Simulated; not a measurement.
# P2S: a trial structure relaxed, part 2 of 2

Aim: relax a trial structure of P2S and see where it ends.

DFT PBE, scalar-relativistic, plane waves, PAW. Earlier steps stand in the parts before.

### Step 4. Full relaxation

The end of the coarse run is made exact in the group found at a tolerance of 0.06 Å and reduced to its primitive cell.

Contents of input.yaml:

```yaml
crystal:
  lattice:
    - [0.0, 2.9802602137, 2.9802602137]
    - [2.9802602137, 0.0, 2.9802602137]
    - [2.9802602137, 2.9802602137, 0.0]
  atoms:
    - { symbol: P, position: [0.25, 0.25, 0.25] }
    - { symbol: P, position: [0.75, 0.75, 0.75] }
    - { symbol: S, position: [0.0, 0.0, 0.0] }
basis:
  ecutwfc: 420
kpoints:
  mp_grid: { grid: [14, 14, 14] }
hamiltonian:
  xc: pbe
scf:
  occupations: { method: gaussian, width: 0.1 }
output:
  forces: true
  stress: true
  eigenvalues: true
relax:
  adjacent_minimum: "off"
  f_tol: 0.01
  max_steps: 80
  cell: { stress_tol: 0.05 }
```

On the command line:

```bash
> dft run input.yaml --threads 1 --pin off --max-ram 2048MiB --backend cpu --events-out ev --progress --plain --runs-dir out
```

The program printed:

```text
Warning: RAYON_NUM_THREADS=1 ignored (pool sized by the plan → 1); use --threads N
Engine: dft, aarch64-unknown-linux-gnu
Pseudopotentials: kind: paw
Pseudopotential: P, paw, valence charge 5, recommended cutoff 420 eV (normal), P.paw
Pseudopotential: S, paw, valence charge 6, recommended cutoff 420 eV (normal), S.paw
Functional definition: PBE
  parameter kappa = 0.804
  parameter beta = 0.06672455060314922
  exchange = pbe_x(kappa = kappa, mu = beta*pi^2/3)
  correlation = pbe_c(beta = beta)
Crystal: 3 atoms, lattice volume = 52.941 Å³
Basis set: ecut = 420 eV, 1037 PW (Γ), exchange–correlation on 60×60×60 points (8 copies of the dense FFT grid, shifted against one another)
Bands: 12, of which v1, the nominal top of the filled ones, is band 8 counted from 1 (7 counted from 0)
Symmetry: 48 space group operations
Space group: Fm-3m (ITA 225), of the structure as read, at distance tolerance 3.8e-5 Å
k-points: 104 of 2744
Non-local potential: P, projectors of the file, l = 0: 2, l = 1: 2, l = 2: 2
Non-local potential: S, projectors of the file, l = 0: 2, l = 1: 2, l = 2: 2
PAW form: soft (Blöchl's): semilocal exchange-correlation on the pseudo side does not see the compensation charge
PAW one-centre angular grid: P, 110 points (default); XC on 64 Gauss nodes
PAW one-centre angular grid: S, 110 points (default); XC on 64 Gauss nodes
Initial density: superposition of atomic densities (neutral atoms: chi_scale 0, normalization atom), corrected by the library's trained network
Initial wavefunctions: pseudopotential atomic-orbital guess
Functional: x = pbe(κ = 0.804, μ = 0.2195149727645171), c = pbe(β = 0.06672455060314922)
SCF iter   1: F=—  HF=-2410.311475 eV  |F-HF|=—  |Δ(HF+E_count)|=         —  Δρ=5.12e-3  dr2=2.17e-2  ethr=1.77e-3  ⟨swp⟩=6.6  Hψ=8902  notcnv=0
preconditioner: auto → Kerker (q_TF=auto, 2.235 Å⁻¹)  [metal: Δε(μ)=0.032 eV  Ē_g=8.570 eV  σ=0.100 eV  W_gap=0.18  n_scr=14 (ndim 8)  ℏωp=20.4 eV  f_vac=0.000  D(μ)=1.49/eV (n_scr^D=14)]
SCF iter   2: F=—  HF=-2410.307220 eV  |F-HF|=—  |Δ(HF+E_count)|=   4.26e-3  Δρ=2.83e-3  dr2=6.77e-3  ethr=1.36e-4  ⟨swp⟩=1.5  Hψ=2225  notcnv=0
SCF iter   3: F=—  HF=-2410.306091 eV  |F-HF|=—  |Δ(HF+E_count)|=   1.13e-3  Δρ=3.13e-4  dr2=7.45e-5  ethr=4.23e-5  ⟨swp⟩=2.3  Hψ=2075  notcnv=0
SCF iter   4: F=—  HF=-2410.306104 eV  |F-HF|=—  |Δ(HF+E_count)|=   1.31e-5  Δρ=6.11e-5  dr2=2.33e-6  ethr=4.66e-7  ⟨swp⟩=2.6  Hψ=2027  notcnv=0
SCF iter   5: F=—  HF=-2410.306105 eV  |F-HF|=—  |Δ(HF+E_count)|=   8.07e-7  Δρ=2.03e-5  dr2=4.05e-7  ethr=1.45e-8  ⟨swp⟩=2.4  Hψ=1923  notcnv=0
SCF iter   6: F=-2410.306105 eV  HF=-2410.306105 eV  |F-HF|=1.51e-8  |Δ(HF+E_count)|=   3.23e-7  Δρ=5.55e-6  dr2=2.66e-8  ethr=6.25e-10  ⟨swp⟩=7.4  Hψ=6766  notcnv=0
SCF 1 converged in 6 iterations: F = -2410.306105 eV  dr2 = 2.66e-8
relax step   1: F+E_penalty+E_count = -2410.30610545 eV  Δ(F+E_penalty+E_count) = +0.000e0 eV  max|allowed force component| = 5.551e-17 eV/Å  Δτ_max = 0.0000 Å  P = -0.735 GPa  Ω = 52.941 Å³  (6 SCF iters, dr2 threshold 1.00e-7 eV, accepted)
Crystal: 3 atoms, lattice volume = 52.528 Å³
Basis set: ecut = 420 eV, 965 PW (Γ), exchange–correlation on 60×60×60 points (8 copies of the dense FFT grid, shifted against one another)
Initial density: handed on by an earlier stage of this run
Initial wavefunctions: those handed on with the density
iter 1 solved again at ethr=1.03e-7 eV; its pass at ethr=3.10e-3 eV (dr2=1.65e-5 eV) is discarded
SCF iter   1: F=—  HF=-2410.307403 eV  |F-HF|=—  |Δ(HF+E_count)|=         —  Δρ=1.82e-4  dr2=1.78e-5  ethr=1.03e-7  ⟨swp⟩=3.1  Hψ=9748  notcnv=0
preconditioner: auto → Kerker (q_TF=auto, 2.238 Å⁻¹)  [metal: Δε(μ)=0.022 eV  Ē_g=8.625 eV  σ=0.100 eV  W_gap=0.12  n_scr=14 (ndim 8)  ℏωp=20.5 eV  f_vac=0.000  D(μ)=1.53/eV (n_scr^D=14)]
SCF iter   2: F=—  HF=-2410.307406 eV  |F-HF|=—  |Δ(HF+E_count)|=   3.30e-6  Δρ=1.14e-4  dr2=7.16e-6  ethr=1.03e-7  ⟨swp⟩=1.0  Hψ=1249  notcnv=0
iter 3 did not close the SCF: its close was put off for the readings that it lacked (scf_convergence_deferred on its scf_iter line)
SCF iter   3: F=-2410.307406 eV  HF=-2410.307406 eV  |F-HF|=2.03e-8  |Δ(HF+E_count)|=   4.41e-7  Δρ=1.17e-5  dr2=1.05e-7  ethr=4.47e-8  ⟨swp⟩=2.4  Hψ=2016  notcnv=0
iter 4 did not close the SCF: its close was put off for the readings that it lacked (scf_convergence_deferred on its scf_iter line)
SCF iter   4: F=-2410.307406 eV  HF=-2410.307406 eV  |F-HF|=7.48e-9  |Δ(HF+E_count)|=   1.88e-8  Δρ=3.52e-6  dr2=1.02e-8  ethr=6.57e-10  ⟨swp⟩=2.1  Hψ=2096  notcnv=0
iter 5 did not close the SCF: its close was put off for the readings that it lacked (scf_convergence_deferred on its scf_iter line)
SCF iter   5: F=-2410.307406 eV  HF=-2410.307406 eV  |F-HF|=1.08e-9  |Δ(HF+E_count)|=   8.04e-9  Δρ=9.90e-7  dr2=9.05e-10  ethr=6.39e-11  ⟨swp⟩=2.7  Hψ=2122  notcnv=0
SCF iter   6: F=-2410.307406 eV  HF=-2410.307406 eV  |F-HF|=5.64e-11  |Δ(HF+E_count)|=   1.32e-9  Δρ=2.35e-7  dr2=2.82e-11  ethr=5.66e-12  ⟨swp⟩=1.9  Hψ=5037  notcnv=0
SCF 2 converged in 6 iterations: F = -2410.307406 eV  dr2 = 2.82e-11
relax step   2: F+E_penalty+E_count = -2410.30740554 eV  Δ(F+E_penalty+E_count) = -1.300e-3 eV  max|allowed force component| = 3.331e-16 eV/Å  Δτ_max = 0.0000 Å  P = -0.232 GPa  Ω = 52.528 Å³  energy of the carried Pulay correction = +4.913e-5 eV  (6 SCF iters, dr2 threshold 3.00e-7 eV, accepted)
Crystal: 3 atoms, lattice volume = 52.340 Å³
iter 1 solved again at ethr=2.26e-8 eV; its pass at ethr=3.10e-3 eV (dr2=3.61e-6 eV) is discarded
SCF iter   1: F=—  HF=-2410.307558 eV  |F-HF|=—  |Δ(HF+E_count)|=         —  Δρ=8.44e-5  dr2=3.82e-6  ethr=2.26e-8  ⟨swp⟩=3.3  Hψ=9752  notcnv=0
preconditioner: auto → Kerker (q_TF=auto, 2.239 Å⁻¹)  [metal: Δε(μ)=0.027 eV  Ē_g=8.642 eV  σ=0.100 eV  W_gap=0.15  n_scr=14 (ndim 8)  ℏωp=20.5 eV  f_vac=0.000  D(μ)=1.52/eV (n_scr^D=14)]
SCF iter   2: F=—  HF=-2410.307563 eV  |F-HF|=—  |Δ(HF+E_count)|=   4.67e-6  Δρ=5.31e-5  dr2=1.56e-6  ethr=2.26e-8  ⟨swp⟩=1.0  Hψ=1249  notcnv=0
iter 3 did not close the SCF: its close was put off for the readings that it lacked (scf_convergence_deferred on its scf_iter line)
SCF iter   3: F=-2410.307563 eV  HF=-2410.307563 eV  |F-HF|=6.10e-9  |Δ(HF+E_count)|=   1.17e-7  Δρ=5.74e-6  dr2=2.71e-8  ethr=9.76e-9  ⟨swp⟩=2.3  Hψ=2004  notcnv=0
iter 4 did not close the SCF: its close was put off for the readings that it lacked (scf_convergence_deferred on its scf_iter line)
SCF iter   4: F=-2410.307563 eV  HF=-2410.307563 eV  |F-HF|=2.13e-9  |Δ(HF+E_count)|=   5.74e-9  Δρ=1.81e-6  dr2=2.67e-9  ethr=1.69e-10  ⟨swp⟩=2.0  Hψ=2084  notcnv=0
iter 5 did not close the SCF: its close was put off for the readings that it lacked (scf_convergence_deferred on its scf_iter line)
SCF iter   5: F=-2410.307563 eV  HF=-2410.307563 eV  |F-HF|=2.59e-10  |Δ(HF+E_count)|=   2.34e-9  Δρ=4.83e-7  dr2=2.06e-10  ethr=1.67e-11  ⟨swp⟩=2.6  Hψ=2105  notcnv=0
SCF iter   6: F=-2410.307563 eV  HF=-2410.307563 eV  |F-HF|=1.09e-11  |Δ(HF+E_count)|=  3.22e-10  Δρ=1.05e-7  dr2=5.01e-12  ethr=1.29e-12  ⟨swp⟩=1.7  Hψ=4725  notcnv=0
SCF 3 converged in 6 iterations: F = -2410.307563 eV  dr2 = 5.01e-12
relax step   3: F+E_penalty+E_count = -2410.30756280 eV  Δ(F+E_penalty+E_count) = -1.573e-4 eV  max|allowed force component| = 2.097e-16 eV/Å  Δτ_max = 0.0000 Å  P = +0.004 GPa  Ω = 52.340 Å³  energy of the carried Pulay correction = +7.166e-5 eV  (6 SCF iters, dr2 threshold 1.35e-7 eV, accepted)
Initial wavefunctions: pseudopotential atomic-orbital guess (no wavefunctions were taken with the density)
iter 1 solved again at ethr=9.52e-8 eV; its pass at ethr=3.10e-3 eV (dr2=1.52e-5 eV) is discarded
SCF iter   1: F=—  HF=-2410.307489 eV  |F-HF|=—  |Δ(HF+E_count)|=         —  Δρ=6.51e-6  dr2=2.16e-9  ethr=9.52e-8  ⟨swp⟩=3.4  Hψ=12969  notcnv=0
eigensolver tolerance schedule: the retry pair's looser diagonalisation over-reported the residual by 7038.58 of it (diagonalisation noise at 0.28 of the residual, at the tolerance the schedule requests for it); recorded, not acted on — ethr = c·dr2/N_el stays at c = 1.0e-1
SCF iter   2: F=—  HF=-2410.307494 eV  |F-HF|=—  |Δ(HF+E_count)|=   5.24e-6  Δρ=3.53e-6  dr2=6.44e-10  ethr=1.35e-11  ⟨swp⟩=3.0  Hψ=2939  notcnv=0
iter 3 did not close the SCF: its close was put off for the readings that it lacked (scf_convergence_deferred on its scf_iter line)
SCF iter   3: F=-2410.307494 eV  HF=-2410.307494 eV  |F-HF|=2.41e-11  |Δ(HF+E_count)|=   6.80e-9  Δρ=2.82e-7  dr2=1.29e-11  ethr=4.03e-12  ⟨swp⟩=2.0  Hψ=2100  notcnv=0
iter 4 did not close the SCF: its close was put off for the readings that it lacked (scf_convergence_deferred on its scf_iter line)
SCF iter   4: F=-2410.307494 eV  HF=-2410.307494 eV  |F-HF|=0.00e0  |Δ(HF+E_count)|=  2.86e-11  Δρ=9.10e-8  dr2=2.80e-12  ethr=1.00e-12  ⟨swp⟩=1.0  Hψ=1251  notcnv=0
iter 5 did not close the SCF: its close was put off for the readings that it lacked (scf_convergence_deferred on its scf_iter line)
SCF iter   5: F=-2410.307494 eV  HF=-2410.307494 eV  |F-HF|=4.55e-13  |Δ(HF+E_count)|=  1.36e-12  Δρ=5.35e-9  dr2=1.12e-14  ethr=1.00e-12  ⟨swp⟩=1.0  Hψ=1250  notcnv=0
iter 6 did not close the SCF: its close was put off for the readings that it lacked (scf_convergence_deferred on its scf_iter line)
SCF iter   6: F=-2410.307494 eV  HF=-2410.307494 eV  |F-HF|=9.09e-13  |Δ(HF+E_count)|=  9.09e-13  Δρ=1.34e-9  dr2=1.22e-15  ethr=1.00e-12  ⟨swp⟩=1.0  Hψ=1251  notcnv=0
SCF iter   7: F=-2410.307494 eV  HF=-2410.307494 eV  |F-HF|=9.09e-13  |Δ(HF+E_count)|=  4.55e-13  Δρ=1.41e-9  dr2=9.12e-16  ethr=1.00e-12  ⟨swp⟩=4.1  Hψ=5620  notcnv=0
SCF 4 converged in 7 iterations: F = -2410.307494 eV  dr2 = 9.12e-16
relax step   4: F+E_penalty+E_count = -2410.30749381 eV  Δ(F+E_penalty+E_count) = +6.899e-5 eV  max|allowed force component| = 1.357e-16 eV/Å  Δτ_max = 0.0000 Å  P = +0.000 GPa  Ω = 52.340 Å³  stress off target by 4.14e-4 GPa  SCF on the basis re-selected at this cell (its energy is not comparable with the rows above)  (7 SCF iters)
basis re-selected at this cell: Δ(F+E_penalty+E_count) = +6.899e-5 eV, ΔP = -0.003 GPa vs the last step (what re-selecting the basis moved, of the pressure what is left beyond the Pulay correction that the steps carried, after the strain that the cell walked since its last selection, with what the two solves' SCF thresholds leave and, on support functions, any second-order correction that the steps lacked; it is no measure of the basis error at this ecutwfc). This SCF's stress stands 4.14e-4 GPa from its target on what of the cell is left free (relax.cell.stress_tol is 5.00e-2 GPa) and its largest allowed force component is 1.36e-16 eV/Å (relax.f_tol is 1.00e-2 eV/Å): within both
SCF converged after 7 iterations
Free energy (F): -2410.307494 eV
Harris-Foulkes:  -2410.307494 eV  (|F-HF|=9.09e-13)
Internal energy: -2410.299872 eV  (E = F + TS)
E sigma→0 (E₀):  -2410.303683 eV
Entropy (-TS):   -0.007621 eV (-2.540 meV/atom)
Fermi energy:    8.720175 eV
--- Per-component energies (eV) ---
  E_band       = 31.068198
  E_kinetic    = 240.711430
  E_local      = -181.943256  (includes V_loc(G=0)·N_el)
  E_nonlocal   = 97.317569
  E_hartree    = 50.081092
  E_xc         = -217.027808
  E_vxc        = -205.277723  (∫ρ·V_xc dr)
  E_paw        = -1738.591407  (= ΣΔE_a)
  E_vpaw       = -19.902014  (= ΣTr[D̂ρ^β])
  E_aug_tail   = 0.000008  (compensation charges beyond the density's cutoff)
  E_ewald      = -660.847500
  E_smearing   = -0.007621  (= −TS)
  E_closure    = -0.000000  (closes the sum)
  Σ components = -2410.307494   (vs F -2410.307494, Δ=0.00e0)
--- Forces (eV/Å), atoms counted from 1 ---
  atom   1  P     -0.00000000    -0.00000000     0.00000000
  atom   2  P      0.00000000     0.00000000     0.00000000
  atom   3  S     -0.00000000     0.00000000     0.00000000
  max |Σ_I F_I| component: 1.11e-16 eV/Å
--- Stress (GPa, compression-positive) ---
        0.000414      -0.000000      -0.000000
       -0.000000       0.000414      -0.000000
       -0.000000      -0.000000       0.000414
  P = ⅓ Tr σ = 0.0004 GPa (0.004 kbar)
--- Band table (eV; the first three rows and the last of 104) ---
  k-point 0: bands = ["-7.9866", "0.7427", "1.5828", "3.9304", "3.9304", "3.9304", "5.3472", "5.3472", "5.3472", "10.7762", "10.7762", "10.7762"]
  k-point 1: bands = ["-7.9398", "0.5349", "1.4049", "3.8194", "3.8194", "3.8809", "5.4855", "5.4855", "5.8960", "10.5681", "10.5681", "10.7098"]
  k-point 2: bands = ["-7.8018", "-0.0276", "0.9798", "3.5836", "3.5836", "4.1160", "5.7838", "5.7838", "6.9568", "10.2255", "10.2255", "10.5768"]
  k-point 103: bands = ["-5.9241", "-2.7961", "-2.2944", "1.1422", "4.2658", "5.6099", "6.5424", "8.6441", "10.7569", "10.9457", "10.9635", "11.6538"]
--- Relaxed structure (3 steps of the walk, 3 accepted, 1 SCFs on fresh bases) ---
  F+E_penalty+E_count = -2410.30749381 eV   max|allowed force component| = 1.357e-16 eV/Å   (the final SCF, on the basis selected at the relaxed cell)
  cell:  # Å, volume = 52.3398 Å³
    - [-1.3247967285528534e-33, 2.968934968235008, 2.968934968235008]
    - [2.968934968235008, -1.1146126321959104e-33, 2.968934968235008]
    - [2.968934968235008, 2.968934968235008, 1.3821196639229287e-33]
  atoms:
    - { symbol: P, position: [0.25, 0.25, 0.25] }
    - { symbol: P, position: [0.75, 0.75, 0.75] }
    - { symbol: S, position: [9.139200873473859e-34, -7.08832201308714e-34, -3.753960977491227e-34] }
```

Run time: 33 s. Hardware: 1 thread of Arm Neoverse N1, shared host; peak memory 0.47 GiB.

Step by step:

```
step  energy from step 1 (eV/cell)  largest force component (eV/Å)  pressure (GPa)  volume (Å³)
   1                        0.0000                          0.0000           -0.74        52.94
   2                       -0.0013                          0.0000           -0.23        52.53
   3                       -0.0015                          0.0000            0.00        52.34
   4                       -0.0014                          0.0000            0.00        52.34
```

Step 1 is the start. Step 4 repeats the geometry before it on a plane-wave basis chosen anew for that cell, so its energy need not be comparable with the rows above.

Lengths and angles in the start's conventional setting:

|  | before | after | change |
| --- | --- | --- | --- |
| a (Å) | 5.961 | 5.938 | -0.4 % |
| b (Å) | 5.961 | 5.938 | -0.4 % |
| c (Å) | 5.961 | 5.938 | -0.4 % |
| volume (Å³/atom) | 17.65 | 17.45 | -1.1 % |
| shortest distance (Å) | 2.581 | 2.571 | -0.4 % |
| space group (0.01 Å) | Fm-3m | Fm-3m | same |

Forces and stress were held to the start's 48 operations: a distortion of lower symmetry was not tested.

### Step 5. What came out

The summary covers parts 1 to 2. Changes of volume or cell count from the first structure of part 1.

| quantity | value |
| --- | --- |
| symmetry at the end (tolerance 0.05 Å) | space group Fm-3m (No. 225) |
| conventional cell | a = 5.938 Å, b = 5.938 Å, c = 5.938 Å, α = 90.00°, β = 90.00°, γ = 90.00° |
| volume | 17.45 Å³/atom |
| energy over the elements, black P | +1.03 eV/atom |
| gap on the mesh | none (metal) |

The space group Fm-3m (No. 225) is kept, and the volume per atom shrinks by 15.6 % from the first guess. With a positive formation energy it can't be a ground state. No finished test with a distortion of lower symmetry is shown, so the end may be a saddle point. Spin polarisation is off in the runs that give these values; a magnetic solution could lie lower.
